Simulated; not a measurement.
# W4SeS7: levels at named points, part 3 of 4

Aim: the gap, band edges and levels at named points of W4SeS7.

DFT PBE+D3(BJ), scalar-relativistic, plane waves, PAW.

### Step 4. Relaxing cell and atoms

File input.yaml:

```yaml
crystal:
  lattice:
    - [3.1678415072, 0.0, 0.0]
    - [-3.1678415072, 5.4853166985, -0.0013611097]
    - [0.0, -0.003088982, 12.2375571795]
  atoms:
    - { symbol: W, position: [0.3337866861, 0.3337866861, 0.2477664294] }
    - { symbol: W, position: [0.3334351538, 0.8334351538, 0.2474942966] }
    - { symbol: W, position: [0.6640402472, 0.1640402472, 0.7546550163] }
    - { symbol: W, position: [0.6686791069, 0.6686791069, 0.7548917918] }
    - { symbol: Se, position: [0.3335747255, 0.3335747255, 0.6129771676] }
    - { symbol: S, position: [0.3323763177, 0.8323763177, 0.6267196402] }
    - { symbol: S, position: [0.6670138248, 0.1670138248, 0.1193838965] }
    - { symbol: S, position: [0.6666171915, 0.6666171915, 0.1192824914] }
    - { symbol: S, position: [0.3332770043, 0.3332770043, 0.8813025532] }
    - { symbol: S, position: [0.333007723, 0.833007723, 0.8837737148] }
    - { symbol: S, position: [0.6664209413, 0.1664209413, 0.3757386602] }
    - { symbol: S, position: [0.6677710779, 0.6677710779, 0.3760143419] }
basis:
  ecutwfc: 420
kpoints:
  mp_grid: { grid: [10, 10, 4] }
hamiltonian:
  xc: pbe
  dispersion: d3bj
scf:
  occupations: { method: gaussian, width: 0.02 }
output:
  forces: true
  stress: true
  eigenvalues: true
  write_density: true
  write_potential: true
  elf: true
  volumetric_format: npy
relax:
  adjacent_minimum: "off"
  f_tol: 0.005
  max_steps: 80
  cell: { stress_tol: 0.05 }
```

On the command line:

```console
dft run input.yaml --threads 4 --pin off --max-ram 10240MiB --backend cpu --events-out ev --progress --plain --runs-dir out
```

The log of the run:

```text
Warning: RAYON_NUM_THREADS=4 ignored (pool sized by the plan → 4); use --threads N
[... 10 set-up lines as earlier in the session ...]
Crystal: 12 atoms, lattice volume = 212.647 Å³
Basis set: ecut = 420 eV, 4137 PW (Γ), exchange–correlation on 48×90×180 points (8 copies of the dense FFT grid, shifted against one another)
Bands: 69, of which v1, the nominal top of the filled ones, is band 57 counted from 1 (56 counted from 0)
[... 1 set-up line as earlier in the session ...]
Space group: Pm (ITA 6), of the structure as read, at distance tolerance 6.0e-5 Å
k-points: 132 of 400 (time reversal used)
[... 10 set-up lines as earlier in the session ...]
SCF iter   1: F=—  HF=-53337.275271 eV  |F-HF|=—  |Δ(HF+E_count)|=         —  Δρ=5.11e-3  dr2=3.93e-2  ethr=1.77e-3  ⟨swp⟩=6.3  Hψ=37473  notcnv=0  defer=6
preconditioner: auto → Resta (q_TF=auto, 2.459 Å⁻¹)  ε∞=7.6  [insulator: Δε(μ)=0.850 eV  Ē_g=8.382 eV  σ=0.020 eV  W_gap=1.00  n_scr=54 (ndim 8)  ℏωp=21.6 eV  f_vac=0.015  D(μ)=0.00/eV (n_scr^D=0)  ε∞_Penn≈7.6]
SCF iter   2: F=—  HF=-53337.283560 eV  |F-HF|=—  |Δ(HF+E_count)|=   8.29e-3  Δρ=2.86e-3  dr2=6.77e-3  ethr=3.45e-5  ⟨swp⟩=2.5  Hψ=15993  notcnv=0  defer=644
SCF iter   3: F=—  HF=-53337.291164 eV  |F-HF|=—  |Δ(HF+E_count)|=   7.60e-3  Δρ=9.88e-4  dr2=1.78e-3  ethr=5.94e-6  ⟨swp⟩=2.1  Hψ=13104  notcnv=0  defer=644
SCF iter   4: F=—  HF=-53337.291989 eV  |F-HF|=—  |Δ(HF+E_count)|=   8.24e-4  Δρ=2.74e-4  dr2=4.48e-4  ethr=1.56e-6  ⟨swp⟩=2.0  Hψ=12385  notcnv=0  defer=644
SCF iter   5: F=—  HF=-53337.291935 eV  |F-HF|=—  |Δ(HF+E_count)|=   5.40e-5  Δρ=1.06e-4  dr2=6.25e-5  ethr=3.93e-7  ⟨swp⟩=2.0  Hψ=11448  notcnv=0  defer=644
SCF iter   6: F=—  HF=-53337.291886 eV  |F-HF|=—  |Δ(HF+E_count)|=   4.85e-5  Δρ=4.12e-5  dr2=9.47e-6  ethr=5.49e-8  ⟨swp⟩=2.0  Hψ=12385  notcnv=0  defer=644
SCF iter   7: F=—  HF=-53337.291885 eV  |F-HF|=—  |Δ(HF+E_count)|=   1.35e-6  Δρ=2.01e-5  dr2=2.17e-6  ethr=8.30e-9  ⟨swp⟩=2.0  Hψ=15507  notcnv=0  defer=644
SCF iter   8: F=—  HF=-53337.291885 eV  |F-HF|=—  |Δ(HF+E_count)|=   8.99e-8  Δρ=5.91e-6  dr2=1.01e-7  ethr=1.90e-9  ⟨swp⟩=2.0  Hψ=11735  notcnv=0  defer=644
SCF iter   9: F=-53337.291885 eV  HF=-53337.291885 eV  |F-HF|=8.86e-9  |Δ(HF+E_count)|=   4.84e-8  Δρ=2.17e-6  dr2=1.99e-8  ethr=8.77e-11  ⟨swp⟩=14.1  Hψ=64656  notcnv=0
SCF 1 converged in 9 iterations: F = -53337.291885 eV  dr2 = 1.99e-8
relax step   1: F+E_penalty+E_count = -53337.29188457 eV  Δ(F+E_penalty+E_count) = +0.000e0 eV  max|allowed force component| = 4.178e-2 eV/Å  Δτ_max = 0.0000 Å  P = +0.154 GPa  Ω = 212.647 Å³  (9 SCF iters, dr2 threshold 1.00e-7 eV, accepted)
Crystal: 12 atoms, lattice volume = 213.239 Å³
Basis set: ecut = 420 eV, 4171 PW (Γ), exchange–correlation on 48×90×180 points (8 copies of the dense FFT grid, shifted against one another)
[... 2 set-up lines as earlier in the session ...]
iter 1 solved again at ethr=1.09e-4 eV; its pass at ethr=3.10e-3 eV (dr2=1.24e-1 eV) is discarded
SCF iter   1: F=—  HF=-53337.287463 eV  |F-HF|=—  |Δ(HF+E_count)|=         —  Δρ=7.65e-3  dr2=1.26e-1  ethr=1.09e-4  ⟨swp⟩=1.9  Hψ=39027  notcnv=0
preconditioner: auto → Resta (q_TF=auto, 2.458 Å⁻¹)  ε∞=7.6  [insulator: Δε(μ)=0.863 eV  Ē_g=8.388 eV  σ=0.020 eV  W_gap=1.00  n_scr=54 (ndim 8)  ℏωp=21.6 eV  f_vac=0.015  D(μ)=0.00/eV (n_scr^D=0)  ε∞_Penn≈7.6]
SCF iter   2: F=—  HF=-53337.276424 eV  |F-HF|=—  |Δ(HF+E_count)|=   1.10e-2  Δρ=3.79e-3  dr2=1.46e-2  ethr=1.09e-4  ⟨swp⟩=2.5  Hψ=12291  notcnv=0
SCF iter   3: F=—  HF=-53337.275330 eV  |F-HF|=—  |Δ(HF+E_count)|=   1.09e-3  Δρ=1.62e-3  dr2=3.40e-3  ethr=1.28e-5  ⟨swp⟩=2.1  Hψ=13265  notcnv=0  defer=1
SCF iter   4: F=—  HF=-53337.275371 eV  |F-HF|=—  |Δ(HF+E_count)|=   4.04e-5  Δρ=1.88e-4  dr2=1.52e-4  ethr=2.99e-6  ⟨swp⟩=2.5  Hψ=15056  notcnv=0
SCF iter   5: F=—  HF=-53337.275393 eV  |F-HF|=—  |Δ(HF+E_count)|=   2.24e-5  Δρ=1.04e-4  dr2=5.38e-5  ethr=1.34e-7  ⟨swp⟩=2.0  Hψ=16104  notcnv=0
SCF iter   6: F=—  HF=-53337.275434 eV  |F-HF|=—  |Δ(HF+E_count)|=   4.06e-5  Δρ=3.86e-5  dr2=7.09e-6  ethr=4.72e-8  ⟨swp⟩=2.0  Hψ=16104  notcnv=0
SCF iter   7: F=—  HF=-53337.275438 eV  |F-HF|=—  |Δ(HF+E_count)|=   3.99e-6  Δρ=2.52e-5  dr2=3.50e-6  ethr=6.22e-9  ⟨swp⟩=2.0  Hψ=16104  notcnv=0
SCF iter   8: F=—  HF=-53337.275438 eV  |F-HF|=—  |Δ(HF+E_count)|=   3.98e-7  Δρ=7.56e-6  dr2=3.32e-7  ethr=3.07e-9  ⟨swp⟩=2.0  Hψ=16104  notcnv=0
SCF iter   9: F=-53337.275438 eV  HF=-53337.275438 eV  |F-HF|=1.10e-8  |Δ(HF+E_count)|=   5.00e-8  Δρ=2.93e-6  dr2=3.17e-8  ethr=9.57e-11  ⟨swp⟩=10.5  Hψ=61306  notcnv=0
SCF 2 converged in 9 iterations: F = -53337.275438 eV  dr2 = 3.17e-8
relax step   2: F+E_penalty+E_count = -53337.27543830 eV  Δ(F+E_penalty+E_count) = +1.645e-2 eV  max|allowed force component| = 1.160e-1 eV/Å  Δτ_max = 0.0719 Å  P = -0.060 GPa  Ω = 213.239 Å³  energy of the carried Pulay correction = -1.089e-4 eV  (9 SCF iters, dr2 threshold 1.09e-7 eV, rejected (line search))
Crystal: 12 atoms, lattice volume = 213.400 Å³
Basis set: ecut = 420 eV, 4179 PW (Γ), exchange–correlation on 48×90×180 points (8 copies of the dense FFT grid, shifted against one another)
iter 1 solved again at ethr=8.28e-5 eV; its pass at ethr=3.10e-3 eV (dr2=9.44e-2 eV) is discarded
SCF iter   1: F=—  HF=-53337.301316 eV  |F-HF|=—  |Δ(HF+E_count)|=         —  Δρ=6.70e-3  dr2=9.58e-2  ethr=8.28e-5  ⟨swp⟩=1.9  Hψ=39301  notcnv=0
preconditioner: auto → Resta (q_TF=auto, 2.458 Å⁻¹)  ε∞=7.6  [insulator: Δε(μ)=0.881 eV  Ē_g=8.386 eV  σ=0.020 eV  W_gap=1.00  n_scr=54 (ndim 8)  ℏωp=21.6 eV  f_vac=0.014  D(μ)=0.00/eV (n_scr^D=0)  ε∞_Penn≈7.6]
SCF iter   2: F=—  HF=-53337.292879 eV  |F-HF|=—  |Δ(HF+E_count)|=   8.44e-3  Δρ=3.33e-3  dr2=1.13e-2  ethr=8.28e-5  ⟨swp⟩=2.5  Hψ=12225  notcnv=0
SCF iter   3: F=—  HF=-53337.292053 eV  |F-HF|=—  |Δ(HF+E_count)|=   8.26e-4  Δρ=1.39e-3  dr2=2.50e-3  ethr=9.88e-6  ⟨swp⟩=2.2  Hψ=13607  notcnv=0
SCF iter   4: F=—  HF=-53337.292099 eV  |F-HF|=—  |Δ(HF+E_count)|=   4.61e-5  Δρ=1.59e-4  dr2=9.98e-5  ethr=2.19e-6  ⟨swp⟩=2.5  Hψ=15167  notcnv=0
SCF iter   5: F=—  HF=-53337.292154 eV  |F-HF|=—  |Δ(HF+E_count)|=   5.49e-5  Δρ=8.51e-5  dr2=3.47e-5  ethr=8.75e-8  ⟨swp⟩=2.0  Hψ=16104  notcnv=0
SCF iter   6: F=—  HF=-53337.292153 eV  |F-HF|=—  |Δ(HF+E_count)|=   9.43e-7  Δρ=3.02e-5  dr2=4.47e-6  ethr=3.04e-8  ⟨swp⟩=2.0  Hψ=16104  notcnv=0
SCF iter   7: F=—  HF=-53337.292135 eV  |F-HF|=—  |Δ(HF+E_count)|=   1.77e-5  Δρ=1.89e-5  dr2=2.00e-6  ethr=3.92e-9  ⟨swp⟩=2.0  Hψ=16104  notcnv=0
SCF iter   8: F=—  HF=-53337.292135 eV  |F-HF|=—  |Δ(HF+E_count)|=   8.39e-8  Δρ=6.10e-6  dr2=1.97e-7  ethr=1.75e-9  ⟨swp⟩=2.0  Hψ=16104  notcnv=0
SCF iter   9: F=—  HF=-53337.292135 eV  |F-HF|=—  |Δ(HF+E_count)|=   2.32e-8  Δρ=2.54e-6  dr2=2.27e-8  ethr=1.73e-10  ⟨swp⟩=2.0  Hψ=12662  notcnv=0
SCF iter  10: F=—  HF=-53337.292135 eV  |F-HF|=—  |Δ(HF+E_count)|=   1.57e-8  Δρ=1.06e-6  dr2=2.79e-9  ethr=1.99e-11  ⟨swp⟩=2.0  Hψ=12815  notcnv=0
SCF iter  11: F=—  HF=-53337.292135 eV  |F-HF|=—  |Δ(HF+E_count)|=   3.62e-9  Δρ=3.07e-7  dr2=8.24e-10  ethr=2.45e-12  ⟨swp⟩=2.0  Hψ=13835  notcnv=0
SCF iter  12: F=—  HF=-53337.292135 eV  |F-HF|=—  |Δ(HF+E_count)|=  1.38e-10  Δρ=1.56e-7  dr2=1.27e-10  ethr=1.00e-12  ⟨swp⟩=2.0  Hψ=12739  notcnv=0
SCF iter  13: F=-53337.292135 eV  HF=-53337.292135 eV  |F-HF|=3.64e-11  |Δ(HF+E_count)|=    0.00e0  Δρ=8.50e-8  dr2=4.42e-11  ethr=1.00e-12  ⟨swp⟩=6.8  Hψ=41805  notcnv=0
SCF 3 converged in 13 iterations: F = -53337.292135 eV  dr2 = 4.42e-11
relax step   3: F+E_penalty+E_count = -53337.29213516 eV  Δ(F+E_penalty+E_count) = -2.506e-4 eV  max|allowed force component| = 2.880e-2 eV/Å  Δτ_max = 0.0141 Å  P = -0.092 GPa  Ω = 213.400 Å³  energy of the carried Pulay correction = -1.385e-4 eV  (13 SCF iters, accepted)
[... 11 lines left out ...]
relax step   4: F+E_penalty+E_count = -53337.29250129 eV  Δ(F+E_penalty+E_count) = -3.661e-4 eV  max|allowed force component| = 7.139e-3 eV/Å  Δτ_max = 0.0049 Å  P = -0.014 GPa  Ω = 212.897 Å³  energy of the carried Pulay correction = -4.594e-5 eV  (6 SCF iters, dr2 threshold 5.18e-8 eV, accepted)
[... 9 lines left out ...]
relax step   5: F+E_penalty+E_count = -53337.29250577 eV  Δ(F+E_penalty+E_count) = -4.488e-6 eV  max|allowed force component| = 1.047e-3 eV/Å  Δτ_max = 0.0005 Å  P = -0.000 GPa  Ω = 212.887 Å³  energy of the carried Pulay correction = -4.412e-5 eV  (5 SCF iters, dr2 threshold 3.18e-9 eV, accepted)
[... 1 set-up line as earlier in the session ...]
iter 1 solved again at ethr=1.32e-7 eV; its pass at ethr=3.10e-3 eV (dr2=1.51e-4 eV) is discarded
SCF iter   1: F=—  HF=-53337.292443 eV  |F-HF|=—  |Δ(HF+E_count)|=         —  Δρ=5.93e-5  dr2=1.59e-7  ethr=1.32e-7  ⟨swp⟩=3.6  Hψ=62324  notcnv=0
SCF iter   2: F=—  HF=-53337.292523 eV  |F-HF|=—  |Δ(HF+E_count)|=   7.92e-5  Δρ=3.00e-5  dr2=4.19e-8  ethr=1.40e-10  ⟨swp⟩=3.1  Hψ=20603  notcnv=0
SCF iter   3: F=—  HF=-53337.292545 eV  |F-HF|=—  |Δ(HF+E_count)|=   2.27e-5  Δρ=1.43e-6  dr2=4.84e-9  ethr=3.67e-11  ⟨swp⟩=2.0  Hψ=12950  notcnv=0
SCF iter   4: F=—  HF=-53337.292545 eV  |F-HF|=—  |Δ(HF+E_count)|=   2.94e-8  Δρ=2.65e-7  dr2=1.93e-10  ethr=4.24e-12  ⟨swp⟩=2.0  Hψ=12124  notcnv=0
SCF iter   5: F=-53337.292545 eV  HF=-53337.292545 eV  |F-HF|=2.18e-11  |Δ(HF+E_count)|=  7.28e-12  Δρ=1.55e-7  dr2=7.58e-11  ethr=1.00e-12  ⟨swp⟩=7.0  Hψ=43102  notcnv=0
SCF 6 converged in 5 iterations: F = -53337.292545 eV  dr2 = 7.58e-11
relax step   6: F+E_penalty+E_count = -53337.29254538 eV  Δ(F+E_penalty+E_count) = -3.960e-5 eV  max|allowed force component| = 1.049e-3 eV/Å  Δτ_max = 0.0000 Å  P = -0.000 GPa  Ω = 212.887 Å³  stress off target by 3.03e-3 GPa  SCF on the basis re-selected at this cell (its energy is not comparable with the rows above)  (5 SCF iters)
basis re-selected at this cell: Δ(F+E_penalty+E_count) = -3.960e-5 eV, ΔP = +0.000 GPa vs the last step (what re-selecting the basis moved, of the pressure what is left beyond the Pulay correction that the steps carried, after the strain that the cell walked since its last selection, with what the two solves' SCF thresholds leave and, on support functions, any second-order correction that the steps lacked; it is no measure of the basis error at this ecutwfc). This SCF's stress stands 3.03e-3 GPa from its target on what of the cell is left free (relax.cell.stress_tol is 5.00e-2 GPa) and its largest allowed force component is 1.05e-3 eV/Å (relax.f_tol is 5.00e-3 eV/Å): within both
SCF converged after 5 iterations
Free energy (F): -53337.292545 eV
Harris-Foulkes:  -53337.292545 eV  (|F-HF|=2.18e-11)
Internal energy: -53337.292545 eV  (E = F + TS)
E sigma→0 (E₀):  -53337.292545 eV
Fermi energy:    12.684399 eV
--- Per-component energies (eV) ---
  E_band       = -1047.922805
  E_kinetic    = 2680.707162
  E_local      = -9467.628610  (includes V_loc(G=0)·N_el)
  E_nonlocal   = -394.143679
  E_hartree    = 4061.713406
  E_xc         = -1857.627348
  E_vxc        = -1673.520476  (∫ρ·V_xc dr)
  E_paw        = -40363.753336  (= ΣΔE_a)
  E_vpaw       = -316.763188  (= ΣTr[D̂ρ^β])
  E_aug_tail   = -0.000841  (compensation charges beyond the density's cutoff)
  E_ewald      = -7991.277893
  E_disp       = -5.281407  (pairwise vdW)
  E_smearing   = -0.000000  (= −TS)
  E_closure    = -0.000000  (closes the sum)
  Σ components = -53337.292545   (vs F -53337.292545, Δ=0.00e0)
--- Forces (eV/Å), atoms counted from 1 ---
  atom   1  W      0.00000000    -0.00003566     0.00008803
  atom   2  W      0.00000000    -0.00003521     0.00002062
  atom   3  W     -0.00000000    -0.00029739    -0.00000782
  atom   4  W     -0.00000000     0.00044542     0.00020885
  atom   5  Se     0.00000000    -0.00012670    -0.00104898
  atom   6  S     -0.00000000     0.00004172     0.00019089
  atom   7  S     -0.00000000     0.00006599     0.00003025
  atom   8  S     -0.00000000     0.00003870    -0.00000059
  atom   9  S      0.00000000     0.00011190     0.00024635
  atom  10  S      0.00000000    -0.00023458     0.00040013
  atom  11  S     -0.00000000     0.00003284    -0.00003585
  atom  12  S     -0.00000000    -0.00000687    -0.00009051
  max |Σ_I F_I| component: 1.37e-6 eV/Å
--- Stress (GPa, compression-positive) ---
        0.000628      -0.000000       0.000000
       -0.000000      -0.003023       0.000193
        0.000000       0.000193       0.002300
  P = ⅓ Tr σ = -0.0000 GPa (-0.000 kbar)
--- Band table (eV; the first three rows and the last of 132) ---
  k-point 0: bands = ["-62.4152", "-62.3973", "-62.1932", "-62.1564", "-35.7297", "-35.7260", "-35.7076", "-35.7039", "-35.6942", "-26.8881", "-26.7053", "-26.6539", "-26.6401", "-26.6226", "-26.5400", "-26.5392", "-26.4967", "-26.4258", "-26.3958", "-26.3048", "-26.2975", "-3.4342", "-3.1264", "-1.9661", "-1.4381", "-1.1939", "-0.9764", "-0.9495", "-0.7756", "4.5462", "4.8386", "5.2133", "5.7521", "6.1511", "6.4176", "6.7154", "7.5370", "8.0633", "8.2738", "8.3283", "8.6494", "8.6554", "9.0110", "9.0327", "9.2254", "9.4928", "9.8896", "9.8940", "10.1235", "10.2482", "10.3094", "10.4911", "10.7256", "10.8244", "10.8757", "11.0389", "12.2522", "14.4061", "14.4088", "14.4149", "14.5076", "14.5079", "14.6431", "14.6454", "14.6956", "14.7285", "14.8731", "14.9126", "15.0842"]
  k-point 1: bands = ["-62.4152", "-62.3973", "-62.1932", "-62.1564", "-35.7297", "-35.7260", "-35.7076", "-35.7039", "-35.6942", "-26.8881", "-26.7053", "-26.6539", "-26.6401", "-26.6226", "-26.5400", "-26.5392", "-26.4967", "-26.4258", "-26.3958", "-26.3048", "-26.2975", "-3.4053", "-3.1761", "-1.8796", "-1.5102", "-1.1887", "-1.0112", "-0.9138", "-0.7803", "4.6823", "4.8767", "5.1626", "5.5179", "6.1573", "6.3141", "6.9066", "7.4607", "8.0671", "8.3225", "8.5937", "8.6494", "8.6555", "9.0138", "9.0321", "9.2451", "9.4366", "9.8911", "9.8954", "10.1384", "10.1562", "10.2425", "10.3154", "10.5234", "10.7290", "10.8653", "11.5357", "12.1855", "14.4028", "14.4051", "14.4145", "14.5179", "14.5195", "14.6399", "14.6708", "14.7003", "14.7597", "14.8668", "14.8991", "15.0609"]
  k-point 2: bands = ["-62.4152", "-62.3973", "-62.1932", "-62.1564", "-35.7297", "-35.7260", "-35.7076", "-35.7039", "-35.6942", "-26.8881", "-26.7053", "-26.6539", "-26.6401", "-26.6226", "-26.5400", "-26.5392", "-26.4967", "-26.4258", "-26.3958", "-26.3048", "-26.2975", "-3.3577", "-3.2428", "-1.6969", "-1.6799", "-1.1829", "-1.0313", "-0.8926", "-0.7860", "4.9349", "4.9802", "5.0909", "5.1367", "6.1697", "6.2456", "7.1275", "7.3142", "8.0711", "8.3166", "8.6494", "8.6555", "9.0165", "9.0316", "9.1718", "9.2782", "9.3589", "9.4962", "9.8925", "9.8968", "10.1553", "10.2349", "10.3189", "10.5558", "10.7092", "10.8547", "11.8779", "12.0264", "14.4001", "14.4023", "14.4142", "14.5276", "14.5295", "14.6368", "14.6939", "14.7067", "14.7879", "14.8814", "14.8842", "15.0218"]
  k-point 131: bands = ["-62.3973", "-62.3973", "-62.1819", "-62.1499", "-35.7278", "-35.7240", "-35.7095", "-35.7037", "-35.6930", "-26.8244", "-26.8235", "-26.6883", "-26.6881", "-26.6407", "-26.6398", "-26.6188", "-26.5586", "-26.4611", "-26.4485", "-26.4395", "-26.4140", "-1.2270", "-1.2190", "-1.1069", "-1.0485", "-0.8863", "-0.8466", "-0.7672", "-0.7445", "5.7112", "5.7212", "5.8898", "5.9160", "6.1758", "6.1951", "6.3753", "6.4014", "7.1332", "7.1629", "7.2682", "7.3036", "7.9836", "8.0060", "8.0077", "8.1332", "8.2582", "8.4060", "8.4295", "8.5943", "9.5000", "9.5403", "9.6202", "9.6950", "10.8968", "10.9157", "11.1383", "11.1454", "13.8224", "13.8942", "13.9538", "14.0813", "14.7034", "14.7189", "14.8051", "14.8923", "15.1881", "15.1896", "15.2776", "15.2818"]
--- Relaxed structure (5 steps of the walk, 4 accepted, 1 SCFs on fresh bases) ---
  F+E_penalty+E_count = -53337.29254538 eV   max|allowed force component| = 1.049e-3 eV/Å   (the final SCF, on the basis selected at the relaxed cell)
  cell:  # Å, volume = 212.8868 Å³
    - [3.169390970208845, 0.0, 0.0]
    - [-3.169390970208845, 5.486625600395494, -0.000724078581209561]
    - [0.0, -0.0016673149502711136, 12.242429998098814]
  atoms:
    - { symbol: W, position: [0.33360306084375013, 0.33360306084375013, 0.24844255873453205] }
    - { symbol: W, position: [0.33327310141006394, 0.8332731014100639, 0.24821785642188707] }
    - { symbol: W, position: [0.664151525540388, 0.16415152554038798, 0.7541636778576781] }
    - { symbol: W, position: [0.6689272074508003, 0.6689272074508003, 0.7540316739324812] }
    - { symbol: Se, position: [0.3331933498792325, 0.3331933498792325, 0.6124058542306722] }
    - { symbol: S, position: [0.33314077945115045, 0.8331407794511505, 0.6258617978715351] }
    - { symbol: S, position: [0.6669286236371846, 0.16692862363718458, 0.12012425840494248] }
    - { symbol: S, position: [0.6665260445727678, 0.6665260445727678, 0.12005299222355797] }
    - { symbol: S, position: [0.3336972778774311, 0.3336972778774311, 0.880781411280117] }
    - { symbol: S, position: [0.33278448024278423, 0.8327844802427844, 0.882880486097549] }
    - { symbol: S, position: [0.6662217469285889, 0.16622174692858893, 0.3763879288721331] }
    - { symbol: S, position: [0.6675528021658583, 0.6675528021658583, 0.37664950397291586] }
```

Wall time 5.2 min (4 threads of Arm Neoverse V2, shared host); peak memory 1.7 GiB.

Relaxation path:

```
step  E - E(step 1) (eV/cell)  largest force component (eV/Å)  pressure (GPa)  volume (Å³)
   1                   0.0000                          0.0418            0.15       212.65
   2                   0.0164                          0.1160           -0.06       213.24
   3                  -0.0003                          0.0288           -0.09       213.40
   4                  -0.0006                          0.0071           -0.01       212.90
   5                  -0.0006                          0.0010            0.00       212.89
   6                  -0.0007                          0.0010            0.00       212.89
```

Step 1 is the start. Step 6 repeats the geometry before it on a plane-wave basis chosen anew for that cell, so its energy need not be comparable with the rows above. Step 2 was tried and not accepted.

|  | before | after | change |
| --- | --- | --- | --- |
| a (Å) | 3.168 | 3.169 | 0.0 % |
| b (Å) | 6.334 | 6.336 | 0.0 % |
| c (Å) | 12.238 | 12.242 | 0.0 % |
| α (°) | 90.02 | 90.01 | 0.0 % |
| volume (Å³/atom) | 17.72 | 17.74 | +0.1 % |
| shortest distance (Å) | 2.400 | 2.401 | +0.1 % |
| space group (0.01 Å) | Pm | Pm | same |

The run keeps the 2 symmetry operations of the start, so it could not have lowered the symmetry.

Density in a lattice plane of the grid's cell (edges 6.34 and 12.24 Å, at 0.333 of the third edge), which holds W and Se and S.

Values in e/Å³, 12 rows by 6 columns:
```
 0.29  0.30  1.13  0.29  0.31  1.09
 0.43  0.44  1.05  0.43  0.43  1.05
 0.54  0.58  0.24  0.49  0.58  0.26
 0.44  0.42  2.19  0.41  0.45  1.02
 0.26  0.36 13.57  0.35  0.27  1.20
 0.04  0.06  0.16  0.06  0.04  0.08
 0.26  0.27  0.07  0.26  0.27  0.07
 0.44  0.45  0.62  0.43  0.44  0.61
 0.51  0.58  4.29  0.52  0.59  4.29
 0.43  0.44  0.72  0.43  0.44  0.73
 0.28  0.29  0.08  0.28  0.29  0.08
 0.05  0.05  0.10  0.05  0.05  0.11
```
Columns run along the first of these edges and rows up along the second, over one cell in 6 and 12 even steps from the bottom left corner. Atoms in the plane (fractional): W at (0.33, 0.25), W at (0.83, 0.25), Se at (0.33, 0.61), S at (0.83, 0.63), S at (0.33, 0.88), S at (0.83, 0.88).

ELF in the same plane.

Ten even steps from '0' (0.02) to '9' (0.95):
```
404999404999
717827717717
616827616837
212666212565
242111232111
212555213666
726747626717
617726716848
305998603999
000363000020
463000364000
786202786202
776323776323
252474252474
232707232707
242575242575
676323676322
787212787212
464000474000
000141000141
```
Columns run along the first of these edges and rows up along the second, over one cell in 12 and 20 even steps from the bottom left corner. Atoms in the plane (fractional): W at (0.33, 0.25), W at (0.83, 0.25), Se at (0.33, 0.61), S at (0.83, 0.63), S at (0.33, 0.88), S at (0.83, 0.88).

Both are smooth fields of the valence electrons: close to the nuclei they are not physical.

Outside the cores ELF peaks at 0.96 beside S, off the lines to its neighbours, 0.9 Å from S; 0.88 beside Se, off the lines to its neighbours, 0.8 Å from Se; 0.87 on the S–W line, 0.8 Å from S.

(Part 3 of 4 ends here.)
